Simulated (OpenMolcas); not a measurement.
# A workflow on C6H7N (4-methylpyridine)

Aim: a single-point energy (HF/ANO-RCC-MB), then the vertical excitations (CASSCF(6,6)/ANO-RCC-VDZ), then the excited states (CASPT2(6,6)/ANO-RCC-VDZ) of C6H7N (4-methylpyridine). 

The results are computed with OpenMolcas 26.06.

## Step 1: The molecule

C6H7N: 14 atoms, total charge 0, spin state singlet. As SMILES, `Cc1ccncc1`. Geometry: relaxed at GFN2-xTB.

Bond lengths: C1–C2 1.496 Å, C2–C3 1.390 Å, C3–C4 1.385 Å, C4–N5 1.322 Å, N5–C6 1.323 Å, C2–C7 1.391 Å, C6–C7 1.385 Å, C1–H8 1.088 Å, C1–H9 1.091 Å, C1–H10 1.088 Å, C3–H11 1.080 Å, C4–H12 1.083 Å, C6–H13 1.082 Å, C7–H14 1.080 Å. Some angles: C1–C2–C3 121.4°, C1–C2–C7 121.3°, C3–C2–C7 117.3°, C2–C3–C4 119.0°, C3–C4–N5 123.6°, C4–N5–C6 117.6°, N5–C6–C7 123.5°, C2–C7–C6 119.0°, C2–C1–H8 110.9°, C2–C1–H9 109.7°.

## Step 2: A single-point energy at HF/ANO-RCC-MB (DKH2) (run 1)

step1.inp

```
>>> EXPORT MOLCAS_PRINT=2

&GATEWAY
  Coord
  14
  bohr
  C      1.02835116    -2.33067482     2.81075974
  C      0.28177706    -0.60100850     0.70329937
  C     -1.24355317    -1.42804714    -1.26993375
  C     -1.91119341     0.26407033    -3.15281907
  N     -1.17556083     2.65054876    -3.18868607
  C      0.27616458     3.44357233    -1.31523049
  C      1.05246407     1.91217607     0.65924986
  H      1.14388902    -4.27588330     2.15716017
  H     -0.38276403    -2.24497574     4.31067316
  H      2.83921902    -1.77588902     3.60869660
  H     -1.89724723    -3.36008423    -1.33734028
  H     -3.09399189    -0.31822988    -4.71715325
  H      0.84138166     5.40722454    -1.41030261
  H      2.24106401     2.65718170     2.14164551
  Basis = ANO-RCC-MB
  Group = NoSym

&SEWARD

&SCF
  PrOrbitals = 1 1
```

Run with:

```
$ export MOLCAS_MEM=1860
$ pymolcas step1.inp > step1.log
```

The program printed, cut to the lines that bear on the results:

```text
--- Start Module: gateway ---
[...]
--- Stop Module: gateway /rc=_RC_ALL_IS_WELL_ ---
--- Start Module: seward ---
[...]
      Basis functions           42
--- Stop Module: seward /rc=_RC_ALL_IS_WELL_ ---
[...]
--- Start Module: scf ---
[...]
       Convergence after  11 Iterations
[...]
::    Total SCF energy                               -285.4882695693
[...]
      Total spin, S                                     0.0000000000
[...]
      Total electronic charge=   50.000000
      Total            charge=   -0.000000
[...]
      Dipole Moment (debye):
      Origin of the operator (angstrom)=   -0.1191    0.2746   -0.3334
                   X=  5.9964E-01               Y= -1.4348E+00               Z=  1.7677E+00           Total=  2.3543E+00
      Quadrupole Moment (debye*angstrom):
[...]
--- Stop Module: scf /rc=_RC_ALL_IS_WELL_ ---
[...]
```

Run time: 7.5 s. Hardware: 1 thread of Arm Neoverse V1, shared host; peak memory 0.39 GiB.

## Step 3: The vertical excitations at CASSCF(6,6)/ANO-RCC-VDZ (DKH2, RICD fitting, 3 states averaged) (run 2)

step2.inp

```
* C6H7N CASSCF

&GATEWAY
  Coord
  14
  bohr
  C      1.02835116    -2.33067482     2.81075974
  C      0.28177706    -0.60100850     0.70329937
  C     -1.24355317    -1.42804714    -1.26993375
  C     -1.91119341     0.26407033    -3.15281907
  N     -1.17556083     2.65054876    -3.18868607
  C      0.27616458     3.44357233    -1.31523049
  C      1.05246407     1.91217607     0.65924986
  H      1.14388902    -4.27588330     2.15716017
  H     -0.38276403    -2.24497574     4.31067316
  H      2.83921902    -1.77588902     3.60869660
  H     -1.89724723    -3.36008423    -1.33734028
  H     -3.09399189    -0.31822988    -4.71715325
  H      0.84138166     5.40722454    -1.41030261
  H      2.24106401     2.65718170     2.14164551
  Basis=ANO-RCC-MB
  Group=NoSym

&SEWARD

&RASSCF
  FileOrb=$CurrDir/step1.ScfOrb
  Spin=1
  Nactel=6 0 0
  Inactive=22
  Ras2=6
  CIRoot=3 3 1
  OrbListing=Nothing
>>> COPY $Project.RunFile RUNFIL1
>>> COPY $Project.RasOrb INPORB

&GATEWAY
  Coord
  14
  bohr
  C      1.02835116    -2.33067482     2.81075974
  C      0.28177706    -0.60100850     0.70329937
  C     -1.24355317    -1.42804714    -1.26993375
  C     -1.91119341     0.26407033    -3.15281907
  N     -1.17556083     2.65054876    -3.18868607
  C      0.27616458     3.44357233    -1.31523049
  C      1.05246407     1.91217607     0.65924986
  H      1.14388902    -4.27588330     2.15716017
  H     -0.38276403    -2.24497574     4.31067316
  H      2.83921902    -1.77588902     3.60869660
  H     -1.89724723    -3.36008423    -1.33734028
  H     -3.09399189    -0.31822988    -4.71715325
  H      0.84138166     5.40722454    -1.41030261
  H      2.24106401     2.65718170     2.14164551
  Basis=ANO-RCC-VDZ
  Group=NoSym
  RICD

&SEWARD
>>> COPY $Project.RunFile RUNFIL2

&EXPBAS

&RASSCF
  FileOrb=$Project.ExpOrb
  Spin=1
  Nactel=6 0 0
  Inactive=22
  Ras2=6
  CIRoot=3 3 1
  OrbListing=Nothing
  OrbAppear=Compact
```

Run with:

```
$ export MOLCAS_MEM=1860
$ pymolcas step2.inp > step2.log
```

The program printed, cut to the lines that bear on the results:

```text
--- Start Module: gateway ---
[...]
      Basis functions           42
[...]
      Number of active orbitals                  6
[...]
      Spin quantum number                      0.0
[...]
      Active orbitals                            6
[...]
      Number of CSFs                           175
[...]
      Number of root(s) required                 3
[...]
      Convergence after 28 iterations
[...]
      Natural orbitals and occupation numbers for root  1
      sym 1:   1.995472   1.928545   1.915478   0.083993   0.068767   0.007746
      Natural orbitals and occupation numbers for root  2
      sym 1:   1.000275   1.896574   1.953579   0.108350   0.992755   0.048467
      Natural orbitals and occupation numbers for root  3
      sym 1:   1.000016   1.926762   1.897079   0.959372   0.158616   0.058154
      ************************************************************************************************************************
      *                                                    Final results                                                     *
[...]
::    RASSCF root number  1 Total energy:   -285.52788558
::    RASSCF root number  2 Total energy:   -285.37275412
::    RASSCF root number  3 Total energy:   -285.33639406
[...]
      Basis functions           77
[...]
      Convergence after 22 iterations
[...]
      Natural orbitals and occupation numbers for root  1
      sym 1:   1.996657   1.928500   1.934624   0.062703   0.070292   0.007223
      Natural orbitals and occupation numbers for root  2
      sym 1:   1.000802   1.981782   1.915060   0.088067   0.997064   0.017225
      Natural orbitals and occupation numbers for root  3
      sym 1:   1.000023   1.945188   1.926003   0.975225   0.120730   0.032831
      ************************************************************************************************************************
      *                                                    Final results                                                     *
[...]
::    RASSCF root number  1 Total energy:   -285.82720484
::    RASSCF root number  2 Total energy:   -285.64839846
::    RASSCF root number  3 Total energy:   -285.62029219
[...]
      Dipole Moment (debye):
      Origin of the operator (angstrom)=   -0.1191    0.2746   -0.3334
                   X=  2.7571E-01               Y=  9.3738E-01               Z=  6.7160E-02           Total=  9.7939E-01
      Quadrupole Moment (debye*angstrom):
[...]
```

Wall time 17 s (1 thread of Arm Neoverse V1, shared host); peak memory 0.39 GiB.

The roots found:

```csv
excited state,energy (eV)
1,4.866
2,5.630
```

## Step 4: The vertical excitations at CASPT2(6,6)/ANO-RCC-VDZ (DKH2, RICD fitting, ipea shift 0.25 Eh, pt2 variant MS, 3 states averaged) (run 3)

step3.input

```
* C6H7N CASPT2
>>> EXPORT MOLCAS_PRINT=2
&GATEWAY
Coord
14
bohr
C      1.02835116    -2.33067482     2.81075974
C      0.28177706    -0.60100850     0.70329937
C     -1.24355317    -1.42804714    -1.26993375
C     -1.91119341     0.26407033    -3.15281907
N     -1.17556083     2.65054876    -3.18868607
C      0.27616458     3.44357233    -1.31523049
C      1.05246407     1.91217607     0.65924986
H      1.14388902    -4.27588330     2.15716017
H     -0.38276403    -2.24497574     4.31067316
H      2.83921902    -1.77588902     3.60869660
H     -1.89724723    -3.36008423    -1.33734028
H     -3.09399189    -0.31822988    -4.71715325
H      0.84138166     5.40722454    -1.41030261
H      2.24106401     2.65718170     2.14164551
Basis=ANO-RCC-VDZ
Group=NoSym
RICD
&SEWARD
&RASSCF
FileOrb=$CurrDir/step2.RasOrb
Spin=1
Nactel=6 0 0
Inactive=22
Ras2=6
CIRoot=3 3 1
OrbListing=Nothing
OrbAppear=Compact
&CASPT2
Multistate=all
Imaginary=0.2
&RASSI
NrOfJobIphs=1 all
IphNames
JOBMIX
EJob
```

Run with:

```
$ export MOLCAS_MEM=1860
$ pymolcas step3.input > step3.log
```

The program printed, cut to the lines that bear on the results:

```text
--- Start Module: gateway ---
[...]
      Basis functions           77
[...]
      Number of active orbitals                  6
[...]
      Spin quantum number                      0.0
[...]
      Active orbitals                            6
[...]
      Number of CSFs                           175
[...]
      Number of root(s) required                 3
[...]
      Convergence after  4 iterations
[...]
      printout of CI-coefficients larger than  0.05 for root  1
      energy=    -285.827206
      conf/sym  111111     Coeff  Weight
             1  222000  -0.93356 0.87154
             2  22ud00  -0.05898 0.00348
             3  22u0d0   0.08255 0.00681
             6  2u20d0  -0.23128 0.05349
             7  2u200d   0.05787 0.00335
            11  220200   0.10461 0.01094
[...]
      Natural orbitals and occupation numbers for root  1
      sym 1:   1.996657   1.928499   1.934625   0.062702   0.070293   0.007223
      Natural orbitals and occupation numbers for root  2
      sym 1:   1.000805   1.981782   1.915061   0.088066   0.997062   0.017224
      Natural orbitals and occupation numbers for root  3
      sym 1:   1.000023   1.945188   1.926004   0.975225   0.120729   0.032831
      ************************************************************************************************************************
      *                                                    Final results                                                     *
[...]
::    RASSCF root number  1 Total energy:   -285.82720583
::    RASSCF root number  2 Total energy:   -285.64839813
[...]
      Dipole Moment (debye):
      Origin of the operator (angstrom)=   -0.1191    0.2746   -0.3334
                   X=  2.7572E-01               Y=  9.3743E-01               Z=  6.7138E-02           Total=  9.7945E-01
      Quadrupole Moment (debye*angstrom):
[...]
::    MS-CASPT2 Root  3     Total energy:   -286.21369322
[...]
::    RASSI State    1     Total energy:    -286.42026253404083
::    RASSI State    2     Total energy:    -286.22846585756417
::    RASSI State    3     Total energy:    -286.21369321536463
[...]
  SPIN-FREE ENERGIES:
  (Shifted by EMIN (a.u.) =       -286.4202625340)
 SF State       Relative EMIN(au)   Rel lowest level(eV)    D:o, cm**(-1)
     1             0.0000000000        0.0000000000              0.0000
     2             0.1917966765        5.2190534443          42094.5049
     3             0.2065693187        5.6210375171          45336.7251
[...]
```

It took 8.7 s on 1 thread of Arm Neoverse V1, shared host; peak memory 0.083 GiB.

The roots found:

```csv
excited state,energy (eV),strength
1,5.219,0.0096
2,5.621,0.0000
```

## Step 5: Outcome

| quantity | value |
| --- | --- |
| run 1, HF/ANO-RCC-MB: total energy | -285.48827 Eh |
| run 1, HF/ANO-RCC-MB: dipole moment | 2.35 D |
| run 1, HF/ANO-RCC-MB: HOMO energy | -11.20 eV |
| run 1, HF/ANO-RCC-MB: LUMO energy | 3.30 eV |
| run 1, HF/ANO-RCC-MB: HOMO–LUMO gap | 14.51 eV |
| run 2, CASSCF(6,6)/ANO-RCC-VDZ: energy of the lowest of 3 roots | -285.82720 Eh |
| run 2, CASSCF(6,6)/ANO-RCC-VDZ: dipole moment (CASSCF density) | 3.32 D |
| run 2, CASSCF(6,6)/ANO-RCC-VDZ: lowest excitation energy within this active space | 4.87 eV |
| run 3, CASPT2(6,6)/ANO-RCC-VDZ: energy of the lowest of 3 roots | -286.42026 Eh |
| run 3, CASPT2(6,6)/ANO-RCC-VDZ: dipole moment (CASSCF density) | 3.32 D |
| run 3, CASPT2(6,6)/ANO-RCC-VDZ: lowest excitation energy within this active space | 5.22 eV |

**Reading.** Mulliken charges (run 1, HF/ANO-RCC-MB) run from -0.49 on C1 to +0.18 on H9; they depend strongly on the basis. The orbitals (run 2, CASSCF(6,6)/ANO-RCC-VDZ) are averaged over several states, so each root lies above its own optimum (it can stand above Hartree-Fock), and forces and dipoles share that bias. The orbitals (run 3, CASPT2(6,6)/ANO-RCC-VDZ) are averaged over several states, so each root lies above its own optimum (it can stand above Hartree-Fock), and forces and dipoles share that bias.
